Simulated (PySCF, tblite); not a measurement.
# C₅H₁₁BF₂O: geometry, infrared bands and NMR shifts

Wanted: the infrared bands and NMR shifts of C₅H₁₁BF₂O (`CCCO[C@H](C)B(F)F`), by calculation.

Computed with tblite 0.8.0 and PySCF 2.14.0, with density-fitted response routines of our own, on a single molecule in the gas phase. Atoms are numbered from 0 throughout.

## 1. The molecule as given

20 atoms, charge 0, multiplicity 1; geometry from: force field or distance geometry start.

Bonds of the start (Å): C0–C1 1.52, C1–C2 1.48, C2–O3 1.40, O3–C4 1.38, C4–C5 1.54, C4–B6 1.60, B6–F7 1.46, B6–F8 1.42, C0–H9 1.12, C0–H10 1.12, C0–H11 1.11, C1–H12 1.12, C1–H13 1.13, C2–H14 1.11, C2–H15 1.13, C4–H16 1.08, C5–H17 1.10, C5–H18 1.10, C5–H19 1.12.

## 2. Geometry optimisation with GFN2-xTB

The job: settings as JSON, then the geometry in Å.

```
{"job": {"kind": "relax", "xc": "GFN2-xTB", "basis": "xTB"}, "charge": 0, "multiplicity": 1}
C      2.210700     0.724500     0.514400
C      1.627100    -0.660700     0.275900
C      0.890500    -0.684900    -1.003600
O     -0.165900     0.228400    -1.039700
C     -1.083600    -0.099900    -0.061400
C     -2.480200    -0.347800    -0.652000
B     -1.255800     1.153600     0.911600
F     -1.389900     0.820700     2.328300
F     -1.774600     2.373800     0.407800
H      2.150100     0.953900     1.607300
H      1.633900     1.457300    -0.101200
H      3.285200     0.757700     0.238900
H      1.034300    -1.005400     1.158600
H      2.492300    -1.385700     0.184000
H      1.565900    -0.405500    -1.836300
H      0.486400    -1.722000    -1.195100
H     -0.821200    -0.984800     0.496200
H     -2.464300    -1.323700    -1.166600
H     -2.783800     0.488300    -1.306200
H     -3.162300    -0.327100     0.236200
```

Started as:

```sh
OMP_NUM_THREADS=1 python probes_run.py task.json out
```

This one command runs all jobs of the session in turn.

Log:

```text
step      E/eV     max force
  0    -846.87897    3.484
  1    -847.49727    2.290
  2    -847.70123    1.864
  3    -847.77144    0.732
  4    -847.84606    0.714
  5    -847.87013    0.716
  6    -847.90007    0.446
  7    -847.91796    0.444
  8    -847.93488    0.353
  9    -847.94469    0.238
 10    -847.95210    0.229
 11    -847.95833    0.222
 12    -847.96484    0.227
 13    -847.97216    0.222
 14    -847.97981    0.200
 15    -847.98620    0.166
 16    -847.99113    0.156
 17    -847.99536    0.177
 18    -847.99909    0.149
 19    -848.00252    0.128
 20    -848.00604    0.146
 21    -848.00997    0.229
 22    -848.01439    0.267
 23    -848.01887    0.211
 24    -848.02283    0.134
 25    -848.02633    0.132
 26    -848.02946    0.177
 27    -848.03206    0.143
 28    -848.03415    0.111
 29    -848.03597    0.109
 30    -848.03787    0.136
 31    -848.04006    0.159
 32    -848.04227    0.111
 33    -848.04412    0.092
 34    -848.04580    0.093
 35    -848.04779    0.136
 36    -848.05037    0.164
 37    -848.05342    0.147
 38    -848.05654    0.143
 39    -848.05969    0.169
 40    -848.06286    0.217
 41    -848.06753    0.227
 42    -848.07294    0.154
 43    -848.07983    0.127
 44    -848.08233    0.122
 45    -848.08702    0.228
 46    -848.08888    0.232
 47    -848.09310    0.109
 48    -848.09490    0.081
 49    -848.09579    0.067
 50    -848.09641    0.058
 51    -848.09704    0.052
 52    -848.09759    0.045
 53    -848.09806    0.045
 54    -848.09853    0.046
 55    -848.09911    0.045
 56    -848.09980    0.070
 57    -848.10052    0.075
 58    -848.10109    0.082
 59    -848.10155    0.042
 60    -848.10196    0.042
 61    -848.10244    0.054
 62    -848.10288    0.062
 63    -848.10333    0.047
 64    -848.10374    0.049
 65    -848.10416    0.054
 66    -848.10460    0.058
 67    -848.10507    0.061
 68    -848.10553    0.044
 69    -848.10593    0.056
 70    -848.10627    0.056
 71    -848.10659    0.049
 72    -848.10690    0.045
 73    -848.10725    0.038
 74    -848.10765    0.048
 75    -848.10805    0.045
 76    -848.10838    0.040
 77    -848.10862    0.036
 78    -848.10887    0.036
 79    -848.10923    0.047
 80    -848.10976    0.053
 81    -848.11042    0.055
 82    -848.11118    0.068
 83    -848.11215    0.079
 84    -848.11361    0.078
 85    -848.11572    0.117
 86    -848.11817    0.130
 87    -848.12039    0.103
 88    -848.12200    0.084
 89    -848.12318    0.072
 90    -848.12380    0.096
 91    -848.12477    0.077
 92    -848.12539    0.050
 93    -848.12628    0.045
 94    -848.12681    0.052
 95    -848.12760    0.050
 96    -848.12805    0.046
 97    -848.12849    0.052
 98    -848.12899    0.053
 99    -848.12944    0.038
100    -848.12968    0.028
101    -848.12979    0.022
102    -848.12987    0.020
103    -848.12995    0.020
104    -848.13004    0.021
105    -848.13013    0.025
106    -848.13025    0.030
107    -848.13038    0.025
108    -848.13052    0.029
109    -848.13071    0.036
110    -848.13101    0.037
111    -848.13156    0.051
112    -848.13248    0.061
113    -848.13350    0.071
114    -848.13427    0.068
115    -848.13521    0.055
116    -848.13623    0.068
117    -848.13725    0.068
118    -848.13800    0.051
119    -848.13846    0.097
120    -848.13846    0.091
121    -848.13895    0.032
122    -848.13916    0.050
123    -848.13955    0.062
124    -848.13991    0.037
125    -848.14026    0.057
126    -848.14056    0.042
127    -848.14087    0.078
128    -848.14181    0.127
129    -848.14256    0.226
130    -848.14461    0.257
131    -848.14901    0.229
132    -848.15202    0.472
133    -848.15692    0.122
134    -848.16215    0.189
135    -848.16641    0.203
136    -848.16665    0.212
137    -848.16605    0.329
138    -848.17070    0.155
139    -848.17164    0.099
140    -848.17238    0.083
141    -848.17344    0.082
142    -848.17430    0.075
143    -848.17511    0.075
144    -848.17573    0.059
145    -848.17640    0.057
146    -848.17745    0.071
147    -848.17861    0.071
148    -848.17982    0.072
149    -848.18081    0.067
150    -848.18144    0.064
151    -848.18199    0.065
152    -848.18251    0.057
153    -848.18294    0.056
154    -848.18334    0.049
155    -848.18368    0.037
156    -848.18391    0.033
157    -848.18405    0.029
158    -848.18419    0.031
159    -848.18438    0.028
160    -848.18467    0.030
161    -848.18493    0.035
162    -848.18514    0.033
163    -848.18529    0.026
164    -848.18540    0.018
165    -848.18549    0.018
166    -848.18553    0.012
167    -848.18555    0.009
```

Relaxation path: (not every step is listed)

| step | energy from step 0 (eV) | largest force (eV/Å) |
| --- | --- | --- |
| 0 | 0.0000 | 3.4836 |
| 1 | -0.6183 | 2.2898 |
| 2 | -0.8223 | 1.8639 |
| 3 | -0.8925 | 0.7315 |
| 4 | -0.9671 | 0.7140 |
| 5 | -0.9912 | 0.7159 |
| 6 | -1.0211 | 0.4462 |
| 7 | -1.0390 | 0.4445 |
| 8 | -1.0559 | 0.3530 |
| 23 | -1.1399 | 0.2106 |
| 38 | -1.1776 | 0.1428 |
| 53 | -1.2191 | 0.0450 |
| 68 | -1.2266 | 0.0444 |
| 83 | -1.2332 | 0.0792 |
| 98 | -1.2500 | 0.0535 |
| 113 | -1.2545 | 0.0712 |
| 128 | -1.2628 | 0.1266 |
| 143 | -1.2961 | 0.0754 |
| 158 | -1.3052 | 0.0314 |
| 162 | -1.3062 | 0.0333 |
| 163 | -1.3063 | 0.0260 |
| 164 | -1.3064 | 0.0185 |
| 165 | -1.3065 | 0.0178 |
| 166 | -1.3066 | 0.0124 |
| 167 | -1.3066 | 0.0090 |

Distances of close pairs at the start and the end, largest changes first:

| bond | before (Å) | after (Å) | change (Å) |
| --- | --- | --- | --- |
| B6–F7 | 1.461 | 1.322 | -0.140 |
| B6–F8 | 1.418 | 1.314 | -0.104 |
| C1–C2 | 1.477 | 1.531 | +0.054 |
| O3–C4 | 1.381 | 1.429 | +0.048 |
| C1–H13 | 1.133 | 1.092 | -0.041 |
| C5–H19 | 1.120 | 1.086 | -0.034 |
| C0–H9 | 1.118 | 1.087 | -0.031 |
| C0–H10 | 1.117 | 1.087 | -0.031 |

The end geometry stands in the next job.

## 3. Vibrational analysis with GFN2-xTB

The job: settings as JSON, then the geometry in Å.

```
{"job": {"kind": "ir", "xc": "GFN2-xTB", "basis": "xTB"}, "charge": 0, "multiplicity": 1}
C      2.196436     1.062718     0.118994
C      1.691896    -0.318926     0.513540
C      0.942498    -0.997798    -0.635563
O     -0.225892    -0.327473    -1.038956
C     -1.325986    -0.436938    -0.133640
C     -2.562546     0.056381    -0.901869
B     -1.161907     0.405233     1.221454
F     -1.444621    -0.111690     2.404389
F     -0.862338     1.684536     1.259461
H      2.667081     1.554940     0.966204
H      1.368265     1.676648    -0.224337
H      2.923420     0.984162    -0.685998
H      1.019149    -0.233397     1.374768
H      2.525424    -0.958873     0.809512
H      1.572887    -1.012057    -1.528748
H      0.699860    -2.035883    -0.356183
H     -1.469622    -1.506196     0.104777
H     -2.683943    -0.534180    -1.805662
H     -2.424145     1.096747    -1.181219
H     -3.451065    -0.037275    -0.283962
```

Log:

```text
mode    cm-1     km/mol
  1      46.0      0.97
  2      68.3      0.18
  3      85.3      0.32
  4     131.5      0.09
  5     157.9      8.01
  6     162.5      1.01
  7     181.5      0.85
  8     205.4      4.27
  9     255.6      3.35
 10     278.6      7.05
 11     393.0      8.75
 12     420.3      9.94
 13     510.0     24.16
 14     528.1     27.18
 15     572.9     96.04
 16     710.6      2.20
 17     800.0      3.43
 18     884.0      3.55
 19     908.7      1.16
 20     939.2      6.71
 21    1005.6     16.14
 22    1027.0     57.28
 23    1063.9     15.63
 24    1094.7     27.75
 25    1110.3      5.98
 26    1126.8     61.09
 27    1161.2     18.64
 28    1211.9    227.83
 29    1241.2      2.18
 30    1260.3      0.86
 31    1278.3    157.61
 32    1289.2    134.71
 33    1323.7    107.18
 34    1336.4      3.80
 35    1343.4     25.24
 36    1388.1      3.61
 37    1413.7      3.92
 38    1453.9      0.42
 39    1467.8      4.43
 40    1479.5      1.12
 41    1488.3      5.67
 42    1493.8      3.85
 43    1500.4      4.50
 44    2816.6     64.94
 45    2846.3     74.54
 46    2930.1     81.44
 47    2966.2     43.05
 48    2981.4     31.47
 49    3037.9     40.54
 50    3043.5     29.72
 51    3044.3     17.95
 52    3046.2     24.61
 53    3056.4      8.32
 54    3057.0     23.43
```

Which atoms move in the most intense modes:

| cm⁻¹ | km/mol | atoms |
| --- | --- | --- |
| 573 | 96.0 | B6 52 %, O3 13 % |
| 1212 | 227.8 | B6 48 %, H16 23 %, F7 20 % |
| 1278 | 157.6 | B6 41 %, C4 21 %, F8 13 %, H16 12 % |
| 1289 | 134.7 | H16 39 %, B6 32 % |
| 1324 | 107.2 | H16 56 %, B6 15 % |
| 2817 | 64.9 | H16 93 % |
| 2846 | 74.5 | H15 93 % |
| 2930 | 81.4 | H12 88 % |

## 4. Nuclear shieldings: PBE0/pcSseg-1

Same as in step 3 but for these lines:

```diff
@@ -1,2 +1,2 @@
-{"job": {"kind": "ir", "xc": "GFN2-xTB", "basis": "xTB"}, "charge": 0, "multiplicity": 1}
+{"job": {"kind": "nmr", "xc": "PBE0", "basis": "pcSseg-1"}, "charge": 0, "multiplicity": 1}
 C      2.196436     1.062718     0.118994
```

Method: GIAO PBE0/pcSseg-1 NMR shielding, non-relativistic, gas phase.

Log:

```text
coarse grid: 16600 points
cycle   1  E = -496.2372073244  dE =  9.302e-01  |g| = 8.270e-01  |ddm| = 3.748e+00
cycle   2  E = -496.1231936967  dE =  1.140e-01  |g| = 1.189e+00  |ddm| = 1.366e+00
cycle   3  E = -496.3590870803  dE = -2.359e-01  |g| = 1.022e-01  |ddm| = 8.774e-01
cycle   4  E = -496.3607954077  dE = -1.708e-03  |g| = 4.610e-02  |ddm| = 9.443e-02
cycle   5  E = -496.3611942145  dE = -3.988e-04  |g| = 8.952e-03  |ddm| = 3.611e-02
cycle   6  E = -496.3612050192  dE = -1.080e-05  |g| = 3.671e-03  |ddm| = 7.962e-03
cycle   7  E = -496.3612076841  dE = -2.665e-06  |g| = 2.996e-04  |ddm| = 2.965e-03
final grid: 160760 points
cycle   8  E = -496.4346248820  dE = -7.835e-05  |g| = 1.231e-02  |ddm| = 3.120e-02
cycle   9  E = -496.4346003500  dE =  2.453e-05  |g| = 1.697e-02  |ddm| = 1.848e-02
cycle  10  E = -496.4346554991  dE = -5.515e-05  |g| = 1.805e-03  |ddm| = 1.132e-02
cycle  11  E = -496.4346561587  dE = -6.595e-07  |g| = 2.059e-04  |ddm| = 1.704e-03
cycle  12  E = -496.4346561674  dE = -8.770e-09  |g| = 5.456e-05  |ddm| = 2.031e-04
cycle  13  E = -496.4346561679  dE = -4.748e-10  |g| = 2.695e-05  |ddm| = 5.027e-05
converged SCF energy = -496.4346561679

GIAO shielding tensors (ppm)
atom      isotropic    diamagn.    paramagn.     s11        s22        s33       span
  0 C      174.245     248.033     -73.788    159.096    176.766    186.872     27.776
  1 C      158.139     252.970     -94.831    148.715    159.228    166.475     17.760
  2 C      110.564     245.606    -135.041     82.332     98.066    151.295     68.963
  3 O      283.460     399.489    -116.030    244.594    290.662    315.123     70.529
  4 C      120.285     249.688    -129.403     87.634    108.628    164.593     76.960
  5 C      168.006     246.558     -78.552    153.201    164.432    186.385     33.184
  6 B       73.111     196.009    -122.898     46.708     85.454     87.170     40.462
  7 F      244.452     467.432    -222.980     85.035    285.968    362.352    277.317
  8 F      255.442     470.245    -214.803     86.736    293.472    386.119    299.383
  9 H       30.722      29.255       1.467     26.363     27.863     37.941     11.578
 10 H       30.026      31.997      -1.970     25.125     30.721     34.233      9.108
 11 H       31.042      29.820       1.222     26.850     28.174     38.101     11.251
 12 H       30.415      34.751      -4.335     26.629     29.883     34.734      8.105
 13 H       30.372      31.269      -0.897     25.387     28.605     37.124     11.737
 14 H       27.893      31.310      -3.417     22.900     27.195     33.584     10.684
 15 H       28.093      31.856      -3.763     22.992     28.245     33.040     10.049
 16 H       28.830      32.418      -3.588     26.381     27.483     32.626      6.245
 17 H       29.996      28.859       1.137     25.795     27.762     36.430     10.635
 18 H       30.306      29.863       0.443     26.153     29.203     35.561      9.408
 19 H       30.758      27.537       3.221     26.386     28.355     37.533     11.148
```

Run time: 53 s. Hardware: 1 thread of Arm Neoverse V1, shared host; peak memory 0.94 GiB.

Shifts follow as δ = σ(reference) − σ, with reference shieldings (ppm) from runs at the same level and on the same kind of geometry: 1H TMS 31.72, 13C TMS 186.9, 19F CFCl3 170.9, 17O H2O 336.1, 11B BF3·OEt2 100.1. The references are single molecules in the gas phase, so shifts against H2O, NH3, PH3, H3PO4 or CFCl3 are not on the usual liquid scales and can be off by tens of ppm. Atoms listed in one row are averaged.

| atoms | environment | σ (ppm) | δ (ppm) | δ scaled to CDCl3 |
| --- | --- | --- | --- | --- |
| C2 | sp3 CH2 bonded to O | 110.6 | 76.4 | 72.6 |
| C4 | sp3 CH bonded to B and O | 120.3 | 66.6 | 63.1 |
| C1 | sp3 CH2 | 158.1 | 28.8 | 26.2 |
| C5 | methyl carbon | 168.0 | 18.9 | 16.6 |
| C0 | methyl carbon | 174.2 | 12.7 | 10.5 |
| H14 | hydrogen on an sp3 CH2 bonded to O | 27.89 | 3.82 | 3.71 |
| H15 | hydrogen on an sp3 CH2 bonded to O | 28.09 | 3.62 | 3.52 |
| H16 | hydrogen on an sp3 CH bonded to B and O | 28.83 | 2.89 | 2.83 |
| H17, H18, H19 | hydrogen on a methyl carbon | 30.35 | 1.36 | 1.39 |
| H13 | hydrogen on an sp3 CH2 | 30.37 | 1.34 | 1.37 |
| H12 | hydrogen on an sp3 CH2 | 30.42 | 1.30 | 1.33 |
| H9, H10, H11 | hydrogen on a methyl carbon | 30.60 | 1.12 | 1.16 |
| O3 | ether oxygen | 283.5 | 52.6 | – |
| B6 | boron bonded to C, 2 F | 73.1 | 27.0 | – |
| F7, F8 | fluorine bonded to B | 249.9 | -79.0 | – |

The scaled column applies a straight-line fit of computed shieldings to shifts measured in CDCl3, and one for carbons that bear F (root-mean-square error 0.16 ppm for H, 1.9 ppm for C).

The run also stored atomic charges by several schemes (e):

| atoms | Mulliken | IAO | Hirshfeld | ESP fit |
| --- | --- | --- | --- | --- |
| C0 | -0.27 | -0.42 | -0.12 | -0.29 |
| C1 | -0.35 | -0.26 | -0.07 | 0.07 |
| C2 | 0.07 | -0.05 | 0.00 | -0.19 |
| O3 | -0.51 | -0.39 | -0.13 | -0.32 |
| C4 | -0.18 | -0.08 | -0.03 | 0.17 |
| C5 | -0.26 | -0.41 | -0.12 | -0.54 |
| B6 | 0.77 | 0.70 | 0.30 | 0.63 |
| F7, F8 | -0.29 | -0.31 | -0.13 | -0.28 |

Mayer bond orders: C0–C1 1.04, C1–C2 1.02, C2–O3 0.93, O3–C4 0.89, C4–C5 1.06, C4–B6 0.92, B6–F7 1.10, B6–F8 1.10.

The fields below are evaluated on a grid from the run's orbitals.

Frontier orbitals at PBE0/pcSseg-1, with the share of their density that lies nearest to each atom:

| orbital | energy (eV) | lies on |
| --- | --- | --- |
| HOMO | -7.42 | O3 56 %; B6 7 %; C1, C4 about 7 % each |
| LUMO | 0.02 | B6 46 %; F7, F8 about 9 % each; H12 8 % |

ELF in a plane through or near 7 of the atoms.

Ten even steps from ' ' (0.00) to '@' (1.00):
```
                                                        
                                                        
                                                        
                          ..--==--..                    
            ..::..      ::++%%%%##==..                  
          --%%@@##..    ::##%%**%%++..                  
        ..@@@@@@@@==..    **%%%%**::                    
        ..%%@@@@@@++==::  ..----..      ..==++::        
          --##@@==--**--        ......--++%%@@##..      
          ..--**..::++..  ..::..::==**--==@@@@%%..      
          ::##%%**++--    ++%%**--++##--==##**--        
          ::**++::    ..::##====++..==##@@%%--          
            ....    ==**--**++%%##  ::@@@@@@##..        
                  **@@@@++::##%%##    @@@@@@%%..        
                --@@@@@@%%  ..==--    ==%%##..          
                --@@@@@@##                              
                  ..====..                              
                                                        
                                                        
                                                        
```
The map spans 12.1 Å across and 9.6 Å up, centred on the molecule. Atoms in the plane (x, y in Å): C0 (-2.3, 0.5), O3 (0.4, -0.9), C5 (2.6, -0.2), F8 (0.5, 2.2), H9 (-2.9, 1.3), H14 (-1.3, -2.0), H17 (2.9, -1.2).

On the surface of density 0.002 e/bohr³ the electrostatic potential runs from -1.27 V near O3 to 1.16 V near B6.

## 5. Summary of results

| quantity | value |
| --- | --- |
| strongest single infrared mode (GFN2-xTB) | 1212 cm⁻¹, 228 km/mol |
| zero-point energy (GFN2-xTB) | 101.0 kcal/mol |
| 13C shifts against TMS (PBE0/pcSseg-1) | 76.4, 66.6, 28.8, 18.9, 12.7 ppm |
| 1H shifts against TMS (PBE0/pcSseg-1, means over atoms taken as alike) | 3.82, 3.62, 2.89, 1.36, 1.34, 1.30, 1.12 ppm |
| 17O shifts against H2O (PBE0/pcSseg-1) | 52.6 ppm |
| 11B shifts against BF3·OEt2 (PBE0/pcSseg-1) | 27.0 ppm |
| 19F shifts against CFCl3 (PBE0/pcSseg-1, means over atoms taken as alike) | -79.0 ppm |
| surface potential, least and greatest | -1.27 V and 1.16 V |

**Reading.** Over 167 steps the energy fell by 1.307 eV; of the close pairs, B6–F7 changed most, 1.461 to 1.322 Å. No mode is imaginary among the 54: a minimum at this level. The strongest single mode, at 1212 cm⁻¹, has its largest shares on B6, H16 and F7 (the list is cut at 3 atoms). GFN2-xTB is a fitted tight-binding method: band positions and strengths are rough. Its intensities can rank the bands wrongly. C2 (sp3 CH2 bonded to O) lies farthest downfield among carbon, at 76.4 ppm; pulled downfield by the heteroatom. At PBE0/pcSseg-1: Shielding is most anisotropic at F7, F8 (span 288 ppm, paramagnetic term -219 ppm).
